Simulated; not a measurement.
# ZnCd2S3: what a guessed cell relaxes into, part 2 of 4

The task: take a trial cell of ZnCd2S3 to zero force and stress.

DFT PBE, scalar-relativistic, plane waves, PAW. The steps go on from the part before.

## Step 3: Coarse relaxation

input.yaml

```yaml
crystal:
  lattice:
    - [3.97517869, 0.0, 0.0]
    - [-1.98758935, 3.44260573, 0.0]
    - [0.0, 0.0, 19.50768623]
  atoms:
    - { symbol: Zn, position: [0.33333333, 0.66666667, 0.0] }
    - { symbol: Zn, position: [0.66666667, 0.33333333, 0.5] }
    - { symbol: Cd, position: [0.33333333, 0.66666667, 0.33333333] }
    - { symbol: Cd, position: [0.33333333, 0.66666667, 0.66666667] }
    - { symbol: Cd, position: [0.66666667, 0.33333333, 0.16666667] }
    - { symbol: Cd, position: [0.66666667, 0.33333333, 0.83333333] }
    - { symbol: S, position: [0.33333333, 0.66666667, 0.12833333] }
    - { symbol: S, position: [0.33333333, 0.66666667, 0.46166666] }
    - { symbol: S, position: [0.33333333, 0.66666667, 0.795] }
    - { symbol: S, position: [0.66666667, 0.33333333, 0.295] }
    - { symbol: S, position: [0.66666667, 0.33333333, 0.62833333] }
    - { symbol: S, position: [0.66666667, 0.33333333, 0.96166666] }
basis:
  ecutwfc: 420
kpoints:
  mp_grid: { grid: [6, 6, 1] }
hamiltonian:
  xc: pbe
scf:
  occupations: { method: gaussian, width: 0.1 }
  lower_state_search: "off"
output:
  forces: true
  stress: true
  eigenvalues: true
relax:
  adjacent_minimum: "off"
  f_tol: 0.04
  max_steps: 70
  cell: { stress_tol: 0.4 }
```

The run is started by

```sh
$ dft run input.yaml --threads 1 --pin off --max-ram 2560MiB --backend cpu --events-out ev --progress --plain --runs-dir out
```

Output:

```text
Warning: RAYON_NUM_THREADS=1 ignored (pool sized by the plan → 1); use --threads N
Engine: dft, x86_64-unknown-linux-gnu
Pseudopotentials: kind: paw
Pseudopotential: Zn, paw, valence charge 12, recommended cutoff 420 eV (normal), Zn.paw
Pseudopotential: Cd, paw, valence charge 20, recommended cutoff 420 eV (normal), Cd.paw
Pseudopotential: S, paw, valence charge 6, recommended cutoff 420 eV (normal), S.paw
Functional definition: PBE
  parameter kappa = 0.804
  parameter beta = 0.06672455060314922
  exchange = pbe_x(kappa = kappa, mu = beta*pi^2/3)
  correlation = pbe_c(beta = beta)
Crystal: 12 atoms, lattice volume = 266.962 Å³
Basis set: ecut = 420 eV, 5273 PW (Γ), exchange–correlation on 54×54×270 points (8 copies of the dense FFT grid, shifted against one another)
Bands: 84, of which v1, the nominal top of the filled ones, is band 70 counted from 1 (69 counted from 0)
Symmetry: 12 space group operations
Space group: P63mc (ITA 186), of the structure as read, at distance tolerance 6.4e-5 Å
k-points: 7 of 36
Non-local potential: Zn, projectors of the file, l = 0: 2, l = 1: 2, l = 2: 3, l = 3: 1
Non-local potential: Cd, projectors of the file, l = 0: 3, l = 1: 2, l = 2: 2, l = 3: 1
Non-local potential: S, projectors of the file, l = 0: 2, l = 1: 2, l = 2: 2
PAW form: soft (Blöchl's): semilocal exchange-correlation on the pseudo side does not see the compensation charge
PAW one-centre angular grid: Zn, 590 points (default); XC on 64 Gauss nodes
PAW one-centre angular grid: Cd, 590 points (default); XC on 64 Gauss nodes
PAW one-centre angular grid: S, 110 points (default); XC on 64 Gauss nodes
Initial density: superposition of atomic densities (neutral atoms: chi_scale 0, normalization atom), corrected by the library's trained network
Initial wavefunctions: pseudopotential atomic-orbital guess
Functional: x = pbe(κ = 0.804, μ = 0.2195149727645171), c = pbe(β = 0.06672455060314922)
SCF iter   1: F=—  HF=-45075.572017 eV  |F-HF|=—  |Δ(HF+E_count)|=         —  Δρ=7.15e-4  dr2=6.11e-3  ethr=1.77e-3  ⟨swp⟩=8.7  Hψ=2313  notcnv=0  defer=2
preconditioner: auto → Resta (q_TF=auto, 2.450 Å⁻¹)  ε∞=5.4  [insulator: Δε(μ)=1.430 eV  Ē_g=11.241 eV  σ=0.100 eV  W_gap=1.00  n_scr=80 (ndim 8)  ℏωp=23.6 eV  f_vac=0.084  D(μ)=0.00/eV (n_scr^D=0)  ε∞_Penn≈5.4]
SCF iter   2: F=—  HF=-45075.575566 eV  |F-HF|=—  |Δ(HF+E_count)|=   3.55e-3  Δρ=3.59e-4  dr2=1.41e-3  ethr=4.37e-6  ⟨swp⟩=2.0  Hψ=1055  notcnv=0  defer=2
SCF iter   3: F=—  HF=-45075.575578 eV  |F-HF|=—  |Δ(HF+E_count)|=   1.18e-5  Δρ=2.32e-4  dr2=2.70e-4  ethr=1.01e-6  ⟨swp⟩=2.0  Hψ=732  notcnv=0  defer=2
SCF iter   4: F=—  HF=-45075.575523 eV  |F-HF|=—  |Δ(HF+E_count)|=   5.48e-5  Δρ=1.13e-4  dr2=6.25e-5  ethr=1.93e-7  ⟨swp⟩=2.0  Hψ=732  notcnv=0  defer=2
SCF iter   5: F=—  HF=-45075.575595 eV  |F-HF|=—  |Δ(HF+E_count)|=   7.24e-5  Δρ=5.21e-5  dr2=1.45e-5  ethr=4.47e-8  ⟨swp⟩=2.0  Hψ=725  notcnv=0  defer=2
SCF iter   6: F=—  HF=-45075.575598 eV  |F-HF|=—  |Δ(HF+E_count)|=   2.76e-6  Δρ=1.89e-5  dr2=1.30e-6  ethr=1.03e-8  ⟨swp⟩=2.0  Hψ=886  notcnv=0  defer=2
SCF iter   7: F=—  HF=-45075.575599 eV  |F-HF|=—  |Δ(HF+E_count)|=   1.24e-6  Δρ=8.15e-6  dr2=1.81e-7  ethr=9.28e-10  ⟨swp⟩=2.0  Hψ=885  notcnv=0  defer=2
SCF iter   8: F=-45075.575600 eV  HF=-45075.575600 eV  |F-HF|=2.96e-8  |Δ(HF+E_count)|=   2.64e-7  Δρ=2.25e-6  dr2=1.50e-8  ethr=7.14e-11  ⟨swp⟩=9.3  Hψ=2514  notcnv=0
SCF 1 converged in 8 iterations: F = -45075.575600 eV  dr2 = 1.50e-8
relax step   1: F+E_penalty+E_count = -45075.57559957 eV  Δ(F+E_penalty+E_count) = +0.000e0 eV  max|allowed force component| = 1.526e0 eV/Å  Δτ_max = 0.0000 Å  P = +6.331 GPa  Ω = 266.962 Å³  (8 SCF iters, dr2 threshold 1.00e-7 eV, accepted)
Crystal: 12 atoms, lattice volume = 287.369 Å³
Basis set: ecut = 420 eV, 5587 PW (Γ), exchange–correlation on 54×54×270 points (8 copies of the dense FFT grid, shifted against one another)
Initial density: handed on by an earlier stage of this run
Initial wavefunctions: those handed on with the density
iter 1 solved again at ethr=9.64e-5 eV; its pass at ethr=3.10e-3 eV (dr2=1.35e-1 eV) is discarded
SCF iter   1: F=—  HF=-45076.397132 eV  |F-HF|=—  |Δ(HF+E_count)|=         —  Δρ=7.37e-3  dr2=1.37e-1  ethr=9.64e-5  ⟨swp⟩=1.1  Hψ=2624  notcnv=0
preconditioner: auto → Resta (q_TF=auto, 2.420 Å⁻¹)  ε∞=5.4  [insulator: Δε(μ)=1.228 eV  Ē_g=10.902 eV  σ=0.100 eV  W_gap=1.00  n_scr=80 (ndim 8)  ℏωp=22.8 eV  f_vac=0.117  D(μ)=0.00/eV (n_scr^D=0)  ε∞_Penn≈5.4]
SCF iter   2: F=—  HF=-45076.376830 eV  |F-HF|=—  |Δ(HF+E_count)|=   2.03e-2  Δρ=3.83e-3  dr2=3.06e-2  ethr=9.64e-5  ⟨swp⟩=2.6  Hψ=794  notcnv=0
SCF iter   3: F=—  HF=-45076.376144 eV  |F-HF|=—  |Δ(HF+E_count)|=   6.86e-4  Δρ=8.65e-4  dr2=2.85e-3  ethr=2.19e-5  ⟨swp⟩=2.6  Hψ=876  notcnv=0
SCF iter   4: F=—  HF=-45076.376863 eV  |F-HF|=—  |Δ(HF+E_count)|=   7.19e-4  Δρ=3.20e-4  dr2=4.21e-4  ethr=2.03e-6  ⟨swp⟩=2.1  Hψ=927  notcnv=0
SCF iter   5: F=—  HF=-45076.377282 eV  |F-HF|=—  |Δ(HF+E_count)|=   4.19e-4  Δρ=1.46e-4  dr2=6.46e-5  ethr=3.01e-7  ⟨swp⟩=2.0  Hψ=1131  notcnv=0
SCF iter   6: F=—  HF=-45076.377348 eV  |F-HF|=—  |Δ(HF+E_count)|=   6.59e-5  Δρ=1.30e-4  dr2=3.02e-5  ethr=4.61e-8  ⟨swp⟩=2.0  Hψ=924  notcnv=0
SCF iter   7: F=—  HF=-45076.377339 eV  |F-HF|=—  |Δ(HF+E_count)|=   9.44e-6  Δρ=2.80e-5  dr2=2.20e-6  ethr=2.16e-8  ⟨swp⟩=2.0  Hψ=782  notcnv=0
SCF iter   8: F=-45076.377343 eV  HF=-45076.377343 eV  |F-HF|=5.04e-7  |Δ(HF+E_count)|=   3.74e-6  Δρ=9.02e-6  dr2=2.70e-7  ethr=8.57e-10  ⟨swp⟩=8.6  Hψ=2529  notcnv=0
SCF 2 converged in 8 iterations: F = -45076.377343 eV  dr2 = 2.70e-7
relax step   2: F+E_penalty+E_count = -45076.37734304 eV  Δ(F+E_penalty+E_count) = -8.017e-1 eV  max|allowed force component| = 2.792e-1 eV/Å  Δτ_max = 0.1641 Å  P = +0.301 GPa  Ω = 287.369 Å³  energy of the carried Pulay correction = -5.611e-3 eV  (8 SCF iters, dr2 threshold 1.20e-6 eV, accepted)
Crystal: 12 atoms, lattice volume = 288.906 Å³
Basis set: ecut = 420 eV, 5647 PW (Γ), exchange–correlation on 54×54×270 points (8 copies of the dense FFT grid, shifted against one another)
iter 1 solved again at ethr=2.98e-6 eV; its pass at ethr=3.10e-3 eV (dr2=4.17e-3 eV) is discarded
SCF iter   1: F=—  HF=-45076.416202 eV  |F-HF|=—  |Δ(HF+E_count)|=         —  Δρ=1.61e-3  dr2=4.20e-3  ethr=2.98e-6  ⟨swp⟩=2.0  Hψ=2691  notcnv=0
preconditioner: auto → Resta (q_TF=auto, 2.418 Å⁻¹)  ε∞=5.4  [insulator: Δε(μ)=1.221 eV  Ē_g=10.872 eV  σ=0.100 eV  W_gap=1.00  n_scr=80 (ndim 8)  ℏωp=22.7 eV  f_vac=0.106  D(μ)=0.00/eV (n_scr^D=0)  ε∞_Penn≈5.4]
SCF iter   2: F=—  HF=-45076.415420 eV  |F-HF|=—  |Δ(HF+E_count)|=   7.82e-4  Δρ=8.34e-4  dr2=1.16e-3  ethr=2.98e-6  ⟨swp⟩=2.0  Hψ=914  notcnv=0
SCF iter   3: F=—  HF=-45076.415653 eV  |F-HF|=—  |Δ(HF+E_count)|=   2.33e-4  Δρ=2.07e-4  dr2=1.15e-4  ethr=8.26e-7  ⟨swp⟩=2.6  Hψ=1070  notcnv=0
SCF iter   4: F=—  HF=-45076.415654 eV  |F-HF|=—  |Δ(HF+E_count)|=   4.04e-7  Δρ=1.46e-4  dr2=4.88e-5  ethr=8.20e-8  ⟨swp⟩=2.0  Hψ=916  notcnv=0
SCF iter   5: F=—  HF=-45076.415643 eV  |F-HF|=—  |Δ(HF+E_count)|=   1.02e-5  Δρ=5.85e-5  dr2=9.72e-6  ethr=3.48e-8  ⟨swp⟩=2.0  Hψ=684  notcnv=0
SCF iter   6: F=-45076.415644 eV  HF=-45076.415644 eV  |F-HF|=1.66e-7  |Δ(HF+E_count)|=   5.07e-7  Δρ=1.72e-5  dr2=8.23e-7  ethr=8.57e-10  ⟨swp⟩=5.3  Hψ=2756  notcnv=0
SCF 3 converged in 6 iterations: F = -45076.415644 eV  dr2 = 8.23e-7
relax step   3: F+E_penalty+E_count = -45076.41564375 eV  Δ(F+E_penalty+E_count) = -3.830e-2 eV  max|allowed force component| = 1.734e-1 eV/Å  Δτ_max = 0.0236 Å  P = -0.074 GPa  Ω = 288.906 Å³  energy of the carried Pulay correction = -6.016e-3 eV  (6 SCF iters, dr2 threshold 1.20e-6 eV, accepted)
[... 11 lines left out ...]
relax step   4: F+E_penalty+E_count = -45076.42957045 eV  Δ(F+E_penalty+E_count) = -1.393e-2 eV  max|allowed force component| = 4.261e-2 eV/Å  Δτ_max = 0.0257 Å  P = +0.022 GPa  Ω = 288.409 Å³  energy of the carried Pulay correction = -5.885e-3 eV  (6 SCF iters, dr2 threshold 1.20e-6 eV, accepted)
[... 11 lines left out ...]
relax step   5: F+E_penalty+E_count = -45076.42993498 eV  Δ(F+E_penalty+E_count) = -3.645e-4 eV  max|allowed force component| = 1.499e-2 eV/Å  Δτ_max = 0.0047 Å  P = +0.021 GPa  Ω = 288.224 Å³  energy of the carried Pulay correction = -5.836e-3 eV  (6 SCF iters, dr2 threshold 1.13e-7 eV, accepted)
Basis set: ecut = 420 eV, 5623 PW (Γ), exchange–correlation on 60×60×270 points (8 copies of the dense FFT grid, shifted against one another)
Initial wavefunctions: pseudopotential atomic-orbital guess (no wavefunctions were taken with the density)
iter 1 solved again at ethr=2.17e-7 eV; its pass at ethr=3.10e-3 eV (dr2=3.04e-4 eV) is discarded
SCF iter   1: F=—  HF=-45076.426285 eV  |F-HF|=—  |Δ(HF+E_count)|=         —  Δρ=3.59e-4  dr2=1.87e-5  ethr=2.17e-7  ⟨swp⟩=3.0  Hψ=3883  notcnv=0
preconditioner: auto → Resta (q_TF=auto, 2.419 Å⁻¹)  ε∞=5.4  [insulator: Δε(μ)=1.218 eV  Ē_g=10.882 eV  σ=0.100 eV  W_gap=1.00  n_scr=80 (ndim 8)  ℏωp=22.7 eV  f_vac=0.105  D(μ)=0.00/eV (n_scr^D=0)  ε∞_Penn≈5.4]
SCF iter   2: F=—  HF=-45076.432906 eV  |F-HF|=—  |Δ(HF+E_count)|=   6.62e-3  Δρ=1.95e-4  dr2=1.39e-5  ethr=1.33e-8  ⟨swp⟩=2.0  Hψ=961  notcnv=0
SCF iter   3: F=—  HF=-45076.434914 eV  |F-HF|=—  |Δ(HF+E_count)|=   2.01e-3  Δρ=6.45e-5  dr2=6.36e-7  ethr=9.89e-9  ⟨swp⟩=2.0  Hψ=814  notcnv=0
SCF iter   4: F=—  HF=-45076.435372 eV  |F-HF|=—  |Δ(HF+E_count)|=   4.57e-4  Δρ=7.24e-6  dr2=8.75e-8  ethr=4.54e-10  ⟨swp⟩=2.0  Hψ=958  notcnv=0
SCF iter   5: F=—  HF=-45076.435372 eV  |F-HF|=—  |Δ(HF+E_count)|=   3.52e-7  Δρ=2.34e-6  dr2=6.01e-9  ethr=5.49e-12  ⟨swp⟩=4.3  Hψ=2488  notcnv=0
SCF iter   6: F=-45076.435372 eV  HF=-45076.435372 eV  |F-HF|=4.08e-8  |Δ(HF+E_count)|=   3.18e-8  Δρ=9.70e-7  dr2=1.50e-9  ethr=4.29e-12  ⟨swp⟩=4.0  Hψ=1776  notcnv=0
SCF 6 converged in 6 iterations: F = -45076.435372 eV  dr2 = 1.50e-9
relax step   6: F+E_penalty+E_count = -45076.43537203 eV  Δ(F+E_penalty+E_count) = -5.437e-3 eV  max|allowed force component| = 1.466e-2 eV/Å  Δτ_max = 0.0000 Å  P = +0.013 GPa  Ω = 288.224 Å³  stress off target by 3.70e-2 GPa  SCF on the basis re-selected at this cell (its energy is not comparable with the rows above)  (6 SCF iters)
basis re-selected at this cell: Δ(F+E_penalty+E_count) = -5.437e-3 eV, ΔP = -0.008 GPa vs the last step (what re-selecting the basis moved, of the pressure what is left beyond the Pulay correction that the steps carried, after the strain that the cell walked since its last selection, with what the two solves' SCF thresholds leave and, on support functions, any second-order correction that the steps lacked; it is no measure of the basis error at this ecutwfc). The dense FFT grid was sized anew with the basis: this SCF ran on 30×30×135 points, the steps before it on 27×27×135, so part of this shift can come from that change (see relax.cell in the input reference). This SCF's stress stands 3.70e-2 GPa from its target on what of the cell is left free (relax.cell.stress_tol is 4.00e-1 GPa) and its largest allowed force component is 1.47e-2 eV/Å (relax.f_tol is 4.00e-2 eV/Å): within both
SCF converged after 6 iterations
Free energy (F): -45076.435372 eV
Harris-Foulkes:  -45076.435372 eV  (|F-HF|=4.08e-8)
Internal energy: -45076.435372 eV  (E = F + TS)
E sigma→0 (E₀):  -45076.435372 eV
Fermi energy:    6.753935 eV
--- Per-component energies (eV) ---
  E_band       = -2077.254895
  E_kinetic    = 2918.628506
  E_local      = -20758.885865  (includes V_loc(G=0)·N_el)
  E_nonlocal   = 1536.170307
  E_hartree    = 9364.411616
  E_xc         = -1561.195673
  E_vxc        = -1511.283707  (∫ρ·V_xc dr)
  E_paw        = -23594.847298  (= ΣΔE_a)
  E_vpaw       = -2990.708229  (= ΣTr[D̂ρ^β])
  E_aug_tail   = -0.000651  (compensation charges beyond the density's cutoff)
  E_ewald      = -12980.716313
  E_smearing   = -0.000000  (= −TS)
  E_closure    = -0.000000  (closes the sum)
  Σ components = -45076.435372   (vs F -45076.435372, Δ=0.00e0)
--- Forces (eV/Å), atoms counted from 1 ---
  atom   1  Zn     0.00000000     0.00000000     0.01064250
  atom   2  Zn    -0.00000000    -0.00000000     0.01064250
  atom   3  Cd    -0.00000000     0.00000000    -0.00535568
  atom   4  Cd    -0.00000000     0.00000000    -0.01109489
  atom   5  Cd     0.00000000    -0.00000000    -0.01109489
  atom   6  Cd     0.00000000    -0.00000000    -0.00535568
  atom   7  S      0.00000000     0.00000000     0.01105890
  atom   8  S      0.00000000     0.00000000    -0.01465530
  atom   9  S      0.00000000     0.00000000     0.00940373
  atom  10  S     -0.00000000    -0.00000000     0.00940373
  atom  11  S     -0.00000000    -0.00000000     0.01105890
  atom  12  S      0.00000000    -0.00000000    -0.01465530
  max |Σ_I F_I| component: 1.46e-6 eV/Å
--- Stress (GPa, compression-positive) ---
        0.037013       0.000000       0.000000
        0.000000       0.037013       0.000000
        0.000000       0.000000      -0.034143
  P = ⅓ Tr σ = 0.0133 GPa (0.133 kbar)
--- Band table (eV; the first three rows and the last of 7) ---
  k-point 0: bands = ["-95.1537", "-95.1537", "-95.1422", "-95.1422", "-56.2288", "-56.2288", "-56.2288", "-56.2288", "-56.2204", "-56.2204", "-56.2160", "-56.2160", "-56.2160", "-56.2160", "-56.2119", "-56.2119", "-6.3092", "-6.2565", "-6.0397", "-5.8985", "-5.8047", "-5.7174", "-1.4934", "-1.4934", "-1.4930", "-1.4930", "-1.4831", "-1.4519", "-1.4519", "-1.4516", "-1.4516", "-1.4206", "-1.1623", "-1.1065", "-1.1065", "-1.1055", "-1.1055", "-1.0643", "-1.0643", "-1.0630", "-1.0630", "-1.0630", "0.0240", "0.0240", "0.0241", "0.0241", "0.1067", "0.2158", "0.3213", "0.3213", "0.3213", "0.3213", "1.5912", "2.5409", "2.6662", "4.3945", "4.5450", "5.2354", "5.2354", "5.2920", "5.2920", "5.6856", "5.6856", "5.8601", "5.8601", "5.9546", "6.0228", "6.0228", "6.1425", "6.1425", "7.3598", "8.4313", "8.6611", "8.8192", "9.1267", "9.4069", "11.8238", "12.3541", "12.3541", "12.3708", "12.3708", "12.3915", "12.4434", "12.5428"]
  k-point 1: bands = ["-95.1537", "-95.1537", "-95.1422", "-95.1422", "-56.2289", "-56.2289", "-56.2288", "-56.2288", "-56.2204", "-56.2204", "-56.2162", "-56.2162", "-56.2161", "-56.2161", "-56.2119", "-56.2119", "-6.1923", "-6.1442", "-5.9527", "-5.8301", "-5.7424", "-5.6693", "-1.4607", "-1.4534", "-1.4530", "-1.4424", "-1.4284", "-1.4169", "-1.4029", "-1.4028", "-1.3883", "-1.3475", "-1.1728", "-1.1377", "-1.1195", "-1.1132", "-1.1025", "-1.1017", "-1.0590", "-1.0579", "-1.0099", "-0.9623", "0.0361", "0.0389", "0.0589", "0.0589", "0.1434", "0.2271", "0.3146", "0.3210", "0.3222", "0.3222", "1.7800", "2.5604", "2.7228", "3.8384", "4.1755", "4.3838", "4.4695", "4.8443", "4.9349", "4.9603", "5.0083", "5.3094", "5.4135", "5.5004", "5.6361", "5.8076", "5.8115", "5.9652", "8.4892", "9.1705", "9.2800", "9.6690", "9.8744", "10.1704", "11.6538", "11.6862", "11.8911", "11.9646", "12.1527", "12.6278", "12.7971", "12.8546"]
  k-point 2: bands = ["-95.1537", "-95.1537", "-95.1422", "-95.1422", "-56.2292", "-56.2292", "-56.2289", "-56.2289", "-56.2204", "-56.2204", "-56.2165", "-56.2165", "-56.2162", "-56.2162", "-56.2119", "-56.2119", "-5.9291", "-5.8939", "-5.7726", "-5.6974", "-5.6272", "-5.5886", "-1.4214", "-1.4040", "-1.3904", "-1.3903", "-1.3134", "-1.3132", "-1.2962", "-1.2674", "-1.2475", "-1.2230", "-1.1582", "-1.1533", "-1.0690", "-1.0686", "-1.0595", "-1.0532", "-1.0351", "-1.0347", "-0.8327", "-0.8076", "0.0909", "0.1021", "0.1258", "0.1262", "0.2294", "0.2497", "0.3321", "0.3323", "0.3404", "0.3699", "2.0048", "2.0882", "2.4353", "2.7355", "2.9950", "3.1424", "3.5622", "3.9582", "4.1376", "4.4162", "4.5172", "4.9253", "5.0500", "5.1738", "5.2190", "5.2265", "5.4060", "5.6078", "9.2295", "9.4953", "9.5752", "9.9101", "10.1062", "10.3402", "11.1776", "11.4963", "11.5082", "11.9182", "12.0032", "12.4650", "13.0819", "13.4269"]
  k-point 6: bands = ["-95.1537", "-95.1537", "-95.1422", "-95.1422", "-56.2292", "-56.2292", "-56.2291", "-56.2291", "-56.2204", "-56.2204", "-56.2165", "-56.2165", "-56.2164", "-56.2164", "-56.2119", "-56.2119", "-5.6586", "-5.6586", "-5.6228", "-5.6228", "-5.5840", "-5.5840", "-1.4176", "-1.4175", "-1.3107", "-1.3107", "-1.2897", "-1.2893", "-1.1793", "-1.1793", "-1.1299", "-1.1299", "-1.1271", "-1.1271", "-1.1091", "-1.1090", "-1.0936", "-1.0935", "-0.7631", "-0.7631", "-0.5411", "-0.5411", "0.1523", "0.1552", "0.2356", "0.2356", "0.2564", "0.2564", "0.3099", "0.3105", "0.5193", "0.5193", "1.8453", "1.8453", "2.2598", "2.2598", "2.4967", "2.4967", "2.9481", "3.1272", "3.4959", "3.9803", "4.1646", "4.1894", "4.1894", "4.5018", "4.7014", "4.7014", "4.8160", "4.8160", "10.5027", "10.5027", "10.5806", "10.6824", "10.6824", "11.2543", "11.2543", "11.2566", "11.5226", "12.4223", "12.4223", "12.6748", "13.1435", "13.1435"]
--- Relaxed structure (5 steps of the walk, 5 accepted, 1 SCFs on fresh bases) ---
  F+E_penalty+E_count = -45076.43537203 eV   max|allowed force component| = 1.466e-2 eV/Å   (the final SCF, on the basis selected at the relaxed cell)
  cell:  # Å, volume = 288.2240 Å³
    - [4.065544110177598, 2.9523741032129377e-9, -7.770980023952137e-43]
    - [-2.0327720576456296, 3.520864478143813, -9.267310495189608e-34]
    - [0.0, -5.251364797116167e-33, 20.13548455615381]
  atoms:
    - { symbol: Zn, position: [0.3333333333333332, 0.6666666666666665, 0.0014835602785723489] }
    - { symbol: Zn, position: [0.6666666666666665, 0.3333333333333333, 0.5014835602785723] }
    - { symbol: Cd, position: [0.3333333333333332, 0.6666666666666665, 0.3400432158728774] }
    - { symbol: Cd, position: [0.3333333333333332, 0.6666666666666665, 0.6655586049657997] }
    - { symbol: Cd, position: [0.6666666666666665, 0.3333333333333333, 0.1655586049657997] }
    - { symbol: Cd, position: [0.6666666666666665, 0.3333333333333333, 0.8400432158728772] }
    - { symbol: S, position: [0.3333333333333332, 0.6666666666666665, 0.11839197226551781] }
    - { symbol: S, position: [0.3333333333333332, 0.6666666666666665, 0.4672739366918246] }
    - { symbol: S, position: [0.3333333333333332, 0.6666666666666665, 0.7922486999254083] }
    - { symbol: S, position: [0.6666666666666665, 0.3333333333333333, 0.29224869992540825] }
    - { symbol: S, position: [0.6666666666666665, 0.3333333333333333, 0.6183919722655179] }
    - { symbol: S, position: [0.6666666666666665, 0.3333333333333333, 0.9672739366918247] }
```

It took 96 s on 1 thread of Intel Xeon Platinum 8259CL at 2.50GHz (Skylake/Cascade Lake), shared host; peak memory 0.62 GiB.

The steps of the relaxation:

```
step  energy from step 1 (eV/cell)  largest force component (eV/Å)  pressure (GPa)  volume (Å³)
   1                        0.0000                          1.5265            6.33       266.96
   2                       -0.8017                          0.2792            0.30       287.37
   3                       -0.8400                          0.1734           -0.07       288.91
   4                       -0.8540                          0.0426            0.02       288.41
   5                       -0.8543                          0.0150            0.02       288.22
   6                       -0.8598                          0.0147            0.01       288.22
```

Step 1 is the start. Step 6 repeats the geometry before it on a plane-wave basis chosen anew for that cell, so its energy need not be comparable with the rows above.

|  | before | after | change |
| --- | --- | --- | --- |
| a (Å) | 3.975 | 4.066 | +2.3 % |
| b (Å) | 3.975 | 4.066 | +2.3 % |
| c (Å) | 19.508 | 20.135 | +3.2 % |
| volume (Å³/atom) | 22.25 | 24.02 | +8.0 % |
| shortest distance (Å) | 2.414 | 2.354 | -2.5 % |
| space group (0.01 Å) | P6_3mc | P6_3mc | same |

Forces and stress were held to the start's 12 operations: a distortion of lower symmetry was not tested.

[end of part 2 of 4]
